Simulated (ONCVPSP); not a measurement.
# An ONCV potential for Ge, from input to tests

Do these settings give a usable potential? It is generated, then checked for transferability, scattering, ghosts and hardness.

The numbers are computed with ONCVPSP 4.0.1.1 (patched build) (LDA (Perdew-Wang 92), scalar-relativistic, spin-unpolarised reference atom).

**1. Settings**

Typed settings, in words:

```json
{
 "element": "germanium (Ge, Z = 32)",
 "type": "optimised norm-conserving Vanderbilt (ONCV)",
 "frozen core": "[Ne]",
 "valence charge": "22",
 "reference configuration": "3s2 3p6 3d10 4s2 4p2",
 "partial waves": "3s+4s: rc 1.20 bohr, ncon 3, nbas 7, qcut 12.3 1/bohr, 2 projectors; 3p+4p: rc 1.25 bohr, ncon 4, nbas 9, qcut 10.1 1/bohr, 3 projectors, debl 3.3 Ha; 3d: rc 0.65 bohr, ncon 4, nbas 7, qcut 13.6 1/bohr, 2 projectors, debl 1.1 Ha",
 "local potential": "polynomial inside 0.45 bohr (lpopt 5, dvloc0 4 Ha)",
 "core correction": "not asked for"
}
```

The outer shells as boxes (Hund's rule for the drawing; the calculation is spin-unpolarised):

```
[Ne] core
3s [↑↓]
3p [↑↓][↑↓][↑↓]
3d [↑↓][↑↓][↑↓][↑↓][↑↓]
4s [↑↓]
4p [↑ ][↑ ][  ]
```

The nodes and maxima of the atom's own shells, from an earlier all-electron run, set the scale for the radii.

All-electron outer shells of the reference configuration (LDA (PZ), scalar-relativistic, ld1.x):

```
shell  level (eV)  outermost node (bohr)  outermost maximum (bohr)
   2s    -1369.45                   0.06                      0.18
   2p    -1198.06                      –                      0.14
   3s     -167.73                   0.26                      0.54
   3p     -115.38                   0.23                      0.54
   3d      -29.55                      –                      0.50
   4s      -11.95                   0.77                      1.73
   4p       -4.05                   0.82                      2.19
```

**2. Generation**

Input file Ge.dat:

```
# ATOM AND REFERENCE CONFIGURATION
# atsym  z   nc   nv     iexc    psfile
  Ge 32.00    3    5  -001012      upf
#
#   n    l    f
    1    0    2.00
    2    0    2.00
    2    1    6.00
    3    0    2.00
    3    1    6.00
    3    2   10.00
    4    0    2.00
    4    1    2.00
#
# PSEUDOPOTENTIAL AND OPTIMIZATION
# lmax
    2
#
#   l,   rc,      ep,       ncon, nbas, qcut
    0    1.20    0.00    3    7   12.30
    1    1.25    0.00    4    9   10.10
    2    0.65    0.00    4    7   13.60
#
# LOCAL POTENTIAL
# lloc, lpopt,  rc(5),   dvloc0
    4    5    0.45    4.00
#
# VANDERBILT-KLEINMAN-BYLANDER PROJECTORs
# l, nproj, debl
    0    2    1.20
    1    3    3.30
    2    2    1.10
#
# MODEL CORE CHARGE
# icmod, fcfact, rcfact
    0    0.00    0.00
#
# LOG DERIVATIVE ANALYSIS
# epsh1, epsh2, depsh
   -8.00    5.00    0.04
#
# OUTPUT GRID
# rlmax, drl
    6.00    0.01
#
# TEST CONFIGURATIONS
# ncnf
    4
# nvcnf
#   n    l    f
    5
    3    0    2.00
    3    1    6.00
    3    2   10.00
    4    0    2.00
    4    1    1.00
#
    5
    3    0    2.00
    3    1    6.00
    3    2   10.00
    4    0    2.00
    4    1    0.00
#
    5
    3    0    2.00
    3    1    6.00
    3    2   10.00
    4    0    1.00
    4    1    0.00
#
    5
    3    0    2.00
    3    1    6.00
    3    2   10.00
    4    0    0.00
    4    1    4.00
#
```

Launch:

```
$ oncvpsp.x < Ge.dat > Ge.out
```

The output, Ge.out (without the consistency checks and plot data):

```text
ONCVPSP  (Optimized Norm-Conservinng Vanderbilt PSeudopotential)
scalar-relativistic version 4.0.1.1, modified

#   n    l    f        energy (Ha)
    1    0    2.00    -4.0208007E+02
    2    0    2.00    -5.0326278E+01
    2    1    6.00    -4.4027711E+01
    3    0    2.00    -6.1642947E+00
    3    1    6.00    -4.2403417E+00
    3    2   10.00    -1.0862891E+00
    4    0    2.00    -4.3899520E-01
    4    1    2.00    -1.4871438E-01

Reference configufation results
  iterations    27
  all-electron total energy (Ha)   -2.09589946D+03

Begin loop to  construct optimized pseudo wave functions
and semi-local pseudopoentials for all angular momenta

Calculating optimized projector #   1

 for l=   0

    Fraction of norm inside rc  0.979133
    Optimizing pswf for qcut=  12.32 a_B^-1,  ecut=  75.84 Ha
    Residual kinetic energy error=  5.42D-08 Ha

    Energy error per electron        Cutoff
         Ha          eV             Ha
         0.01000     0.27211       19.40
         0.00100     0.02721       42.69
         0.00010     0.00272       53.48
         0.00001     0.00027       61.72

Calculating optimized projector #   2

 for l=   0

    Fraction of norm inside rc  0.092648
    Optimizing pswf for qcut=  12.32 a_B^-1,  ecut=  75.84 Ha
    Residual kinetic energy error=  3.99D-08 Ha

    Energy error per electron        Cutoff
         Ha          eV             Ha
         0.01000     0.27211       13.75
         0.00100     0.02721       38.14
         0.00010     0.00272       51.10
         0.00001     0.00027       60.33

   Wellstate for l =  1  n =  6
     eigenvalue =   3.1513
     asymptotic potential =   3.6513
     half-point radius =  3.2535

Calculating optimized projector #   1

 for l=   1

    Fraction of norm inside rc  0.972451
    Optimizing pswf for qcut=  10.11 a_B^-1,  ecut=  51.10 Ha
    Residual kinetic energy error=  4.05D-05 Ha

    Energy error per electron        Cutoff
         Ha          eV             Ha
         0.01000     0.27211       36.20
         0.00100     0.02721       42.90
         0.00010     0.00272       48.59
         0.00001     0.00027      118.68

Calculating optimized projector #   2

 for l=   1

    Fraction of norm inside rc  0.043199
    Optimizing pswf for qcut=  10.11 a_B^-1,  ecut=  51.10 Ha
    Residual kinetic energy error=  1.24D-05 Ha

    Energy error per electron        Cutoff
         Ha          eV             Ha
         0.01000     0.27211       27.93
         0.00100     0.02721       37.66
         0.00010     0.00272       45.28
         0.00001     0.00027       52.84

Calculating optimized projector #   3

 for l=   1

    Fraction of norm inside rc  0.071956
    Optimizing pswf for qcut=  10.11 a_B^-1,  ecut=  51.10 Ha
    Residual kinetic energy error=  5.77D-05 Ha

    Energy error per electron        Cutoff
         Ha          eV             Ha
         0.01000     0.27211       32.68
         0.00100     0.02721       42.10
         0.00010     0.00272       49.47
         0.00001     0.00027       69.57

   Wellstate for l =  2  n =  4
     eigenvalue =   0.0137
     asymptotic potential =   0.5137
     half-point radius =118.9538

Calculating optimized projector #   1

 for l=   2

    Fraction of norm inside rc  0.497237
    Optimizing pswf for qcut=  13.59 a_B^-1,  ecut=  92.40 Ha
    Residual kinetic energy error=  1.74D-01 Ha

    Energy error per electron        Cutoff
         Ha          eV             Ha
         0.01000     0.27211      355.01
         0.00100     0.02721      423.52
         0.00010     0.00272      572.48

Calculating optimized projector #   2

 for l=   2

    Fraction of norm inside rc  0.000013
    Optimizing pswf for qcut=  13.59 a_B^-1,  ecut=  92.40 Ha
    Residual kinetic energy error=  1.51D-02 Ha

    Energy error per electron        Cutoff
         Ha          eV             Ha
         0.01000     0.27211      406.20

Construct Vanderbilt / Kleinmman-Bylander projectors

B matrix Hermiticity error, ll=   0
   1   2    1.0131E-03

  Orthonormal projector coefficients  3.6408E+01  3.4529E+00

B matrix Hermiticity error, ll=   1
   1   2    4.6643E-04
   1   3    9.4367E-04
   2   3   -1.2176E-04

  Orthonormal projector coefficients  2.0584E+01 -3.5616E+00 -1.5230E+00

B matrix Hermiticity error, ll=   2
   1   2    2.7714E-06

  Orthonormal projector coefficients -3.1041E+02 -1.7042E+01

Pseudoatom total energy -291.867697

Diagnostic tests using Vanderbilt-Kleinman-Bylander pseudopotentials
  1 or more projectors used as specified by nproj input data

   l    rcore       rmatch      e in        delta e   norm test  slope test

   0   1.2039869   1.2405425  -6.1642947   0.0000094   1.0003021   1.0002627
   0   1.2039869   1.2405425  -0.4389952   0.0000104   1.0000520   1.0000319

   1   1.2554737   1.2935926  -4.2403417  -0.0000108   1.0002760   1.0002614
   1   1.2554737   1.2935926  -0.1487144   0.0000066   1.0000480   1.0000510
   1   1.2554737   1.2935926   3.1512856   0.0000481   1.0003274   1.0003274

   2   0.6501742   0.6699149  -1.0862891   0.0000488   1.0002417   1.0002106
   2   0.6501742   0.6699149   0.0137109  -0.0000015   1.0005316   1.0005316

 Testing for bound ghosts
   n   l    E NL Schr. Eq   E Basis Diag.   E Cutoff

   1   0       -6.164285       -6.164273    131.71
   2   0       -0.438985       -0.361227    131.71

   2   1       -4.240352       -4.240347    318.66
   3   1       -0.148708        0.005690    318.66

   3   2       -1.086240       -1.023485    608.99

 Testing for highly-localized positive-energy ghosts
       l    <radius>/rc     E Basis Diag.   E Cutoff

       0        0.585261       10.067466    131.71  WARNING - GHOST(+)

       2        0.709090       16.075733    608.99  WARNING - GHOST(+)

Test configuration 0

   n   l     f        eae           eps        diff
   1   0  2.0000 -402.08006791
   2   0  2.0000  -50.32627815
   2   1  6.0000  -44.02771123
   3   0  2.0000   -6.16429471   -6.16428527    9.43D-06
   3   1  6.0000   -4.24034169   -4.24035248   -1.08D-05
   3   2 10.0000   -1.08628908   -1.08624026    4.88D-05
   4   0  2.0000   -0.43899520   -0.43898483    1.04D-05
   4   1  2.0000   -0.14871438   -0.14870774    6.64D-06

    Total energies and differences
      AE_ref= -2.09589946D+03  AE_tst= -2.09589946D+03  dif=  0.00D+00
      PS_ref= -2.91867697D+02  PS_tst= -2.91867697D+02  dif=  2.67D-12
      PSP excitation error= -2.67D-12

Test configuration 1

   n   l     f        eae           eps        diff
   1   0  2.0000 -402.41701054
   2   0  2.0000  -50.66024650
   2   1  6.0000  -44.36208384
   3   0  2.0000   -6.49803710   -6.49782302    2.14D-04
   3   1  6.0000   -4.57407500   -4.57401011    6.49D-05
   3   2 10.0000   -1.41913436   -1.41906339    7.10D-05
   4   0  2.0000   -0.74021131   -0.74019058    2.07D-05
   4   1  1.0000   -0.42146137   -0.42144942    1.20D-05

    Total energies and differences
      AE_ref= -2.09589946D+03  AE_tst= -2.09561905D+03  dif=  2.80D-01
      PS_ref= -2.91867697D+02  PS_tst= -2.91587255D+02  dif=  2.80D-01
      PSP excitation error= -2.87D-05

Test configuration 2

   n   l     f        eae           eps        diff
   1   0  2.0000 -402.82842097
   2   0  2.0000  -51.06508515
   2   1  6.0000  -44.76777488
   3   0  2.0000   -6.90192104   -6.90138130    5.40D-04
   3   1  6.0000   -4.97785661   -4.97762768    2.29D-04
   3   2 10.0000   -1.82088312   -1.82079669    8.64D-05
   4   0  2.0000   -1.08894223   -1.08889932    4.29D-05

    Total energies and differences
      AE_ref= -2.09589946D+03  AE_tst= -2.09504172D+03  dif=  8.58D-01
      PS_ref= -2.91867697D+02  PS_tst= -2.91009866D+02  dif=  8.58D-01
      PSP excitation error= -9.15D-05

Test configuration 3

   n   l     f        eae           eps        diff
   1   0  2.0000 -403.35892087
   2   0  2.0000  -51.58296644
   2   1  6.0000  -45.28677520
   3   0  2.0000   -7.41979906   -7.41944452    3.55D-04
   3   1  6.0000   -5.49515852   -5.49489050    2.68D-04
   3   2 10.0000   -2.33293259   -2.33324415   -3.12D-04
   4   0  1.0000   -1.50292907   -1.50286674    6.23D-05

    Total energies and differences
      AE_ref= -2.09589946D+03  AE_tst= -2.09374760D+03  dif=  2.15D+00
      PS_ref= -2.91867697D+02  PS_tst= -2.89715651D+02  dif=  2.15D+00
      PSP excitation error= -1.80D-04

Test configuration 4

   n   l     f        eae           eps        diff
   1   0  2.0000 -402.20655364
   2   0  2.0000  -50.44831893
   2   1  6.0000  -44.14956232
   3   0  2.0000   -6.28990397   -6.29070675   -8.03D-04
   3   1  6.0000   -4.36549055   -4.36582981   -3.39D-04
   3   2 10.0000   -1.20805880   -1.20861085   -5.52D-04
   4   1  4.0000   -0.19593250   -0.19592104    1.15D-05

    Total energies and differences
      AE_ref= -2.09589946D+03  AE_tst= -2.09529809D+03  dif=  6.01D-01
      PS_ref= -2.91867697D+02  PS_tst= -2.91266271D+02  dif=  6.01D-01
      PSP excitation error= -5.48D-05
```

Run time: 7.6 s. Hardware: 1 thread of Neoverse-N1, shared host.

Partial waves on a coarse radial grid (AE all-electron, PS pseudo):

```tsv
r (bohr)	3p AE	3p PS	3s AE	3s PS
0.062	-0.5232	0.0409	-0.0190	0.2276
0.125	-0.6986	0.1602	-0.7231	0.4523
0.188	-0.3540	0.3413	-0.6033	0.6633
0.250	0.1634	0.5563	-0.0676	0.8505
0.312	0.6424	0.7806	0.5124	1.0103
0.375	1.0030	0.9912	0.9733	1.1380
0.438	1.2234	1.1612	1.2604	1.2253
0.500	1.3239	1.2738	1.3917	1.2688
0.562	1.3385	1.3264	1.4106	1.2708
0.625	1.2936	1.3203	1.3529	1.2336
0.688	1.2114	1.2636	1.2492	1.1634
0.750	1.1110	1.1720	1.1251	1.0708
0.812	1.0026	1.0587	0.9939	0.9637
0.875	0.8919	0.9347	0.8631	0.8488
0.938	0.7855	0.8127	0.7407	0.7350
1.000	0.6879	0.7018	0.6314	0.6296
1.062	0.5987	0.6040	0.5343	0.5338
1.125	0.5172	0.5183	0.4481	0.4479
1.188	0.4448	0.4448	0.3738	0.3737
1.250	0.3821	0.3820	0.3114	0.3114
1.312	0.3273	0.3272	0.2586	0.2585
1.375	0.2789	0.2788	0.2133	0.2133
1.438	0.2372	0.2371	0.1756	0.1755
1.500	0.2018	0.2018	0.1446	0.1446
1.562	0.1714	0.1714	0.1189	0.1188
1.625	0.1450	0.1450	0.0972	0.0972
```

**3. The configuration tests of the same run**

The tests as a table, with energies relative to 3s2 3p6 3d10 4s2 4p2.

```tsv
valence configuration	charge	ΔE all-electron (eV)	error AE − PS (meV)
3s2 3p6 3d10 4s2 4p1	+1	7.630	-0.8
3s2 3p6 3d10 4s2 4p0	+2	23.340	-2.5
3s2 3p6 3d10 4s1 4p0	+3	58.555	-4.9
3s2 3p6 3d10 4s0 4p4	0	16.364	-1.5
```

**4. Scattering by logarithmic derivatives**

Taken from the files of the generation run. The phase is arctan(r·R′/R) of the radial function R, unwrapped, with energies in Ha. A pole is an energy at which the radial function vanishes at the test radius. The pseudo phase is shifted by a multiple of π to meet the all-electron one at the reference energy. Levels narrower than the energy grid can be missing from the poles. The last column is the largest difference on the grid between −0.5 and +0.5 Ha.

| channel | radius (bohr) | reference (Ha) | poles AE | poles PS | window around the reference with phases within 0.05 rad (Ha) | largest difference near zero (rad) |
| --- | --- | --- | --- | --- | --- | --- |
| s | 1.22 | -0.44 | -5.80 | -5.80 | the whole range | 0.000 |
| p | 1.27 | -0.15 | -3.88 | -3.88 | the whole range | 0.000 |
| d | 0.66 | -1.09 | none | none | the whole range | 0.000 |

Phases (rad) along the scan:

```tsv
E (Ha)	s AE	s PS	p AE	p PS
-7.96	1.131	1.131	1.270	1.270
-7.24	0.904	0.904	1.235	1.235
-6.52	-0.696	-0.696	1.180	1.180
-5.80	-1.570	-1.570	1.071	1.071
-5.08	-1.732	-1.732	0.684	0.684
-4.36	-1.817	-1.817	-1.185	-1.185
-3.64	-1.887	-1.888	-1.652	-1.652
-2.92	-1.962	-1.962	-1.792	-1.792
-2.20	-2.057	-2.057	-1.890	-1.890
-1.48	-2.191	-2.191	-1.992	-1.992
-0.76	-2.402	-2.402	-2.129	-2.129
-0.04	-2.756	-2.756	-2.345	-2.345
0.68	-3.275	-3.276	-2.726	-2.726
1.40	-3.769	-3.771	-3.314	-3.314
2.12	-4.088	-4.090	-3.847	-3.847
2.84	-4.277	-4.280	-4.160	-4.160
3.56	-4.396	-4.399	-4.337	-4.337
4.28	-4.476	-4.481	-4.446	-4.446
5.00	-4.535	-4.540	-4.519	-4.519
```

**5. Plane-wave cutoff and ghosts**

From the same output: the cutoffs (Ha) at which the residual kinetic energy of the hardest occupied pseudo-wave falls to 1 and 0.1 mHa per electron are 424 Ha and 572 Ha.

The program's own ghost test: no bound ghost flagged; GHOST(+) flagged for s at 273.9 eV, d at 437.4 eV.

Cutoff (Ha) at which the first wave of each channel reaches a given error (Ha per electron):

```tsv
error	s	p	d
1.0e-02	19.4	36.2	355.0
3.2e-03	35.8	39.8	392.8
1.0e-03	42.7	42.9	423.5
3.2e-04	48.5	45.9	455.4
1.0e-04	53.5	48.6	572.5
3.2e-05	57.6	54.6	717.2
```

**6. Outcome**

```
                                                quantity                               value
  cutoffs for 1 and 0.1 mHa per electron, occupied waves                   424 Ha and 572 Ha
                                            bound ghosts                          none found
                                          GHOST(+) flags            s at 274 eV, d at 437 eV
                            largest test error (AE − PS)  -4.9 meV, for 3s2 3p6 3d10 4s1 4p0
largest phase difference near zero energy, channels read                           0.000 rad
```

**Reading.** By total energies transferability is very good: the largest error is 4.9 meV on 58.6 eV, for 3s2 3p6 3d10 4s1 4p0. The potential is very hard: the looser tolerance needs 424 Ha. At the looser tolerance the 3d wave is the slowest; 3p needs 43 Ha. No bound ghost shows below the valence levels. Near zero energy the phases of the channels with partial waves agree within 0.001 rad. The program also flags highly localised states, GHOST(+) (s, d). All of this concerns the isolated atom, not yet a solid.
